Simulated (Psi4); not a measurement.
# KLi (Lithium Potassium): OMP2/def2-TZVP (density fitting for correlation)

What is the energy change on altering one bond length of KLi (Lithium Potassium) at OMP2/def2-TZVP (density fitting for correlation)? 

Program for the calculation: Psi4 1.11.

1 further run of the same task is left out (set aside as unsound or not needed).

### Step 1. The structure to begin with

KLi: 2 atoms, total charge 0, spin state singlet. As SMILES, `[Li][K]`. The bond length is the measured one.

Bond lengths: Li1–K2 3.270 Å.

### Step 2. A single-point energy at OMP2/def2-TZVP (density fitting for correlation)

The input, run.py:

```python
import psi4

psi4.set_memory('1600 MB')
psi4.set_num_threads(1)
psi4.core.set_output_file('psi4.out', False)

geom = psi4.geometry("""
0 1
Li     0.000000     0.000000     0.000000
K      0.000000     0.000000     3.270000
units angstrom
symmetry c1
no_reorient
no_com
""")

psi4.set_options({
    'basis': 'def2-TZVP',
    'reference': 'rhf',
    'puream': True,
    'e_convergence': 1e-09,
    'd_convergence': 1e-08,
    'scf_type': 'pk',
    'num_frozen_docc': 5,
})

e_tot = psi4.energy("omp2")
print(f'total energy {e_tot:.8f} hartree = {e_tot * 27.211386:.5f} eV')
for k, v in sorted(psi4.core.scalar_variables().items()):
    print(f'{k:45s} {v:18.10f}')
```

Command:

```sh
$ python run.py
```

psi4.out, shortened:

```text
[...]
  Running in c1 symmetry.
[...]
  Nuclear repulsion =    9.224189910761467
[...]
  Multiplicity = 1
[...]
  Nalpha       = 11
  Nbeta        = 11
[...]
    Number of basis functions: 47
[...]
   @RHF iter   1:  -606.58073154109729   -2.65948e-01   1.25340e-03 DIIS/ADIIS
[...]
   @RHF iter   9:  -606.58450698319359   -5.45697e-12   3.96147e-09 DIIS
[...]
    Orbital Energies [Eh]
    ---------------------
    Doubly Occupied:
       1A   -133.527971     2A    -14.485648     3A    -11.514876
       4A    -11.514805     5A    -11.514805     6A     -2.441960
       7A     -1.746047     8A     -0.952117     9A     -0.952117
      10A     -0.951704    11A     -0.153824
[...]
  @RHF Final Energy:  -606.58450698319359
   => Energetics <=
    Nuclear Repulsion Energy =              9.2241899107614671
    One-Electron Energy =                -852.1056490769055927
    Two-Electron Energy =                 236.2969521829505766
    Total Energy =                       -606.5845069831935916
[...]
 Multipole Moments:
 ------------------------------------------------------------------------------------
     Multipole            Electronic (a.u.)      Nuclear  (a.u.)        Total (a.u.)
 ------------------------------------------------------------------------------------
 L = 1.  Multiply by 2.5417464519 to convert [e a0] to [Debye]
 Dipole X            :          0.0000000            0.0000000            0.0000000
 Dipole Y            :         -0.0000000            0.0000000           -0.0000000
 Dipole Z            :       -115.8228268          117.4086842            1.5858574
 Magnitude           :                                                    1.5858574
[...]
	Warning: cc_lambda option is changed to TRUE
	For this residual convergence, default PCG convergence is:     1.00e-07
[...]
	DF-MP2 Total Energy (a.u.)         :  -606.79083963296739
[...]
	DF-MP2 Total Energy (a.u.)         :  -606.79281826400677
[...]
	DF-OMP2 Total Energy (a.u.)        :  -606.79281826400927
[...]
```

Standard output:

```text
total energy -606.79281826 hartree = -16511.67360 eV
CURRENT CORRELATION ENERGY                         -0.2083112808
CURRENT ENERGY                                   -606.7928182640
CURRENT REFERENCE ENERGY                         -606.5845069832
DD SOLVATION ENERGY                                 0.0000000000
HF KINETIC ENERGY                                 606.6076467875
HF POTENTIAL ENERGY                             -1213.1921537707
HF TOTAL ENERGY                                  -606.5845069832
HF VIRIAL RATIO                                     1.9999618538
MP2 CORRELATION ENERGY                             -0.2063326498
MP2 DOUBLES ENERGY                                 -0.2063326498
MP2 SINGLES ENERGY                                  0.0000000000
MP2 TOTAL ENERGY                                 -606.7908396330
NUCLEAR REPULSION ENERGY                            9.2241899108
OMP2 CORRELATION ENERGY                            -0.2083112808
OMP2 REFERENCE CORRECTION ENERGY                    0.0008978215
OMP2 TOTAL ENERGY                                -606.7928182640
ONE-ELECTRON ENERGY                              -852.1056490769
PCM POLARIZATION ENERGY                             0.0000000000
PE ENERGY                                           0.0000000000
SCF ITERATION ENERGY                             -606.5845069832
SCF ITERATIONS                                      9.0000000000
SCF TOTAL ENERGY                                 -606.5845069832
SCS(N)-MP2 CORRELATION ENERGY                     606.5845069832
SCS(N)-MP2 TOTAL ENERGY                             0.0000000000
SCS(N)-OMP2 CORRELATION ENERGY                    606.5845069832
SCS(N)-OMP2 TOTAL ENERGY                            0.0000000000
SCS-MP2 CORRELATION ENERGY                        606.5845069832
SCS-MP2 TOTAL ENERGY                                0.0000000000
SCS-OMP2 CORRELATION ENERGY                       606.5845069832
SCS-OMP2 TOTAL ENERGY                               0.0000000000
SOS-MP2 CORRELATION ENERGY                        606.5845069832
SOS-MP2 TOTAL ENERGY                                0.0000000000
SOS-OMP2 CORRELATION ENERGY                       606.5845069832
SOS-OMP2 TOTAL ENERGY                               0.0000000000
TWO-ELECTRON ENERGY                               236.2969521830
```

Run time: 9.3 s. Hardware: 1 thread of Intel Xeon Platinum 8259CL at 2.50GHz (Skylake/Cascade Lake), shared host; peak memory 0.23 GiB.

### Step 3. The distorted shape

The input, kli.py:

```python
import psi4

psi4.set_memory(1600000000)
psi4.set_num_threads(1)
psi4.set_output_file('kli.out', False)

m = psi4.geometry("""
0 1
Li
K 1 4.251
units angstrom
symmetry c1
no_reorient
no_com
""")

options = {'reference': 'rhf', 'puream': True, 'e_convergence': 1e-09, 'd_convergence': 1e-08, 'scf_type': 'pk', 'num_frozen_docc': 5}
psi4.set_options(options)

E, wfn = psi4.energy("omp2/def2-TZVP", return_wfn=True)
print(f'omp2/def2-TZVP energy: {E:.10f} Eh')
for k, v in sorted(psi4.core.scalar_variables().items()):
    print(f'{k:45s} {v:18.10f}')
```

Command:

```sh
$ python kli.py
```

kli.out, shortened:

```text
[...]
  Running in c1 symmetry.
[...]
  Nuclear repulsion =    7.095530700585744
[...]
  Multiplicity = 1
[...]
  Nalpha       = 11
  Nbeta        = 11
[...]
    Number of basis functions: 47
[...]
   @RHF iter   1:  -606.57505223458895   -2.97602e-01   1.13741e-03 ADIIS/DIIS
[...]
   @RHF iter   9:  -606.57964069381103   -1.90994e-11   6.40565e-09 DIIS
[...]
    Orbital Energies [Eh]
    ---------------------
    Doubly Occupied:
       1A   -133.542246     2A    -14.499555     3A    -11.528974
       4A    -11.528974     5A    -11.528931     6A     -2.451496
       7A     -1.758648     8A     -0.965360     9A     -0.965360
      10A     -0.963518    11A     -0.140812
[...]
  @RHF Final Energy:  -606.57964069381103
   => Energetics <=
    Nuclear Repulsion Energy =              7.0955307005857442
    One-Electron Energy =                -847.6025919960939063
    Two-Electron Energy =                 233.9274206016971220
    Total Energy =                       -606.5796406938110295
[...]
 Multipole Moments:
 ------------------------------------------------------------------------------------
     Multipole            Electronic (a.u.)      Nuclear  (a.u.)        Total (a.u.)
 ------------------------------------------------------------------------------------
 L = 1.  Multiply by 2.5417464519 to convert [e a0] to [Debye]
 Dipole X            :          0.0000000            0.0000000            0.0000000
 Dipole Y            :          0.0000000            0.0000000            0.0000000
 Dipole Z            :         -0.8859147            2.8675453            1.9816306
 Magnitude           :                                                    1.9816306
[...]
	Warning: cc_lambda option is changed to TRUE
	For this residual convergence, default PCG convergence is:     1.00e-07
[...]
	DF-MP2 Total Energy (a.u.)         :  -606.78329826294657
[...]
	DF-MP2 Total Energy (a.u.)         :  -606.78568618749830
[...]
	DF-OMP2 Total Energy (a.u.)        :  -606.78568618748989
[...]
```

On the terminal:

```text
omp2/def2-TZVP energy: -606.7856861875 Eh
CURRENT CORRELATION ENERGY                         -0.2060454937
CURRENT ENERGY                                   -606.7856861875
CURRENT REFERENCE ENERGY                         -606.5796406938
DD SOLVATION ENERGY                                 0.0000000000
HF KINETIC ENERGY                                 606.5241649843
HF POTENTIAL ENERGY                             -1213.1038056781
HF TOTAL ENERGY                                  -606.5796406938
HF VIRIAL RATIO                                     2.0000914650
MP2 CORRELATION ENERGY                             -0.2036575691
MP2 DOUBLES ENERGY                                 -0.2036575691
MP2 SINGLES ENERGY                                  0.0000000000
MP2 TOTAL ENERGY                                 -606.7832982629
NUCLEAR REPULSION ENERGY                            7.0955307006
OMP2 CORRELATION ENERGY                            -0.2060454937
OMP2 REFERENCE CORRECTION ENERGY                    0.0013762161
OMP2 TOTAL ENERGY                                -606.7856861875
ONE-ELECTRON ENERGY                              -847.6025919961
PCM POLARIZATION ENERGY                             0.0000000000
PE ENERGY                                           0.0000000000
SCF ITERATION ENERGY                             -606.5796406938
SCF ITERATIONS                                      9.0000000000
SCF TOTAL ENERGY                                 -606.5796406938
SCS(N)-MP2 CORRELATION ENERGY                     606.5796406938
SCS(N)-MP2 TOTAL ENERGY                             0.0000000000
SCS(N)-OMP2 CORRELATION ENERGY                    606.5796406938
SCS(N)-OMP2 TOTAL ENERGY                            0.0000000000
SCS-MP2 CORRELATION ENERGY                        606.5796406938
SCS-MP2 TOTAL ENERGY                                0.0000000000
SCS-OMP2 CORRELATION ENERGY                       606.5796406938
SCS-OMP2 TOTAL ENERGY                               0.0000000000
SOS-MP2 CORRELATION ENERGY                        606.5796406938
SOS-MP2 TOTAL ENERGY                                0.0000000000
SOS-OMP2 CORRELATION ENERGY                       606.5796406938
SOS-OMP2 TOTAL ENERGY                               0.0000000000
TWO-ELECTRON ENERGY                               233.9274206017
```

Run time: 7.8 s. Hardware: 1 thread of Intel Xeon Platinum 8259CL at 2.50GHz (Skylake/Cascade Lake), shared host; peak memory 0.22 GiB.

### Step 4. What came out

Level: OMP2/def2-TZVP (density fitting for correlation), 5 core orbitals frozen.

| quantity | value |
| --- | --- |
| first shape: total energy | -606.79282 Eh |
| first shape: HOMO energy (Hartree–Fock orbitals) | -4.19 eV |
| first shape: LUMO energy (Hartree–Fock orbitals) | 0.15 eV |
| first shape: HOMO–LUMO gap (Hartree–Fock orbitals) | 4.34 eV |
| first shape: correlation energy (5 core orbitals frozen) | -208.3 mEh |
| distorted shape: total energy | -606.78569 Eh |
| distorted shape: HOMO energy (Hartree–Fock orbitals) | -3.83 eV |
| distorted shape: LUMO energy (Hartree–Fock orbitals) | -0.11 eV |
| distorted shape: HOMO–LUMO gap (Hartree–Fock orbitals) | 3.72 eV |
| distorted shape: correlation energy (5 core orbitals frozen) | -206.0 mEh |
| energy change with the Li1–K2 bond stretched from 3.270 to 4.251 Å | 0.194 eV |

With the Li1–K2 bond stretched from 3.270 to 4.251 Å the energy rises by 0.19 eV (4.5 kcal/mol). The first shape isn't relaxed at this level, so the change isn't measured from a minimum.
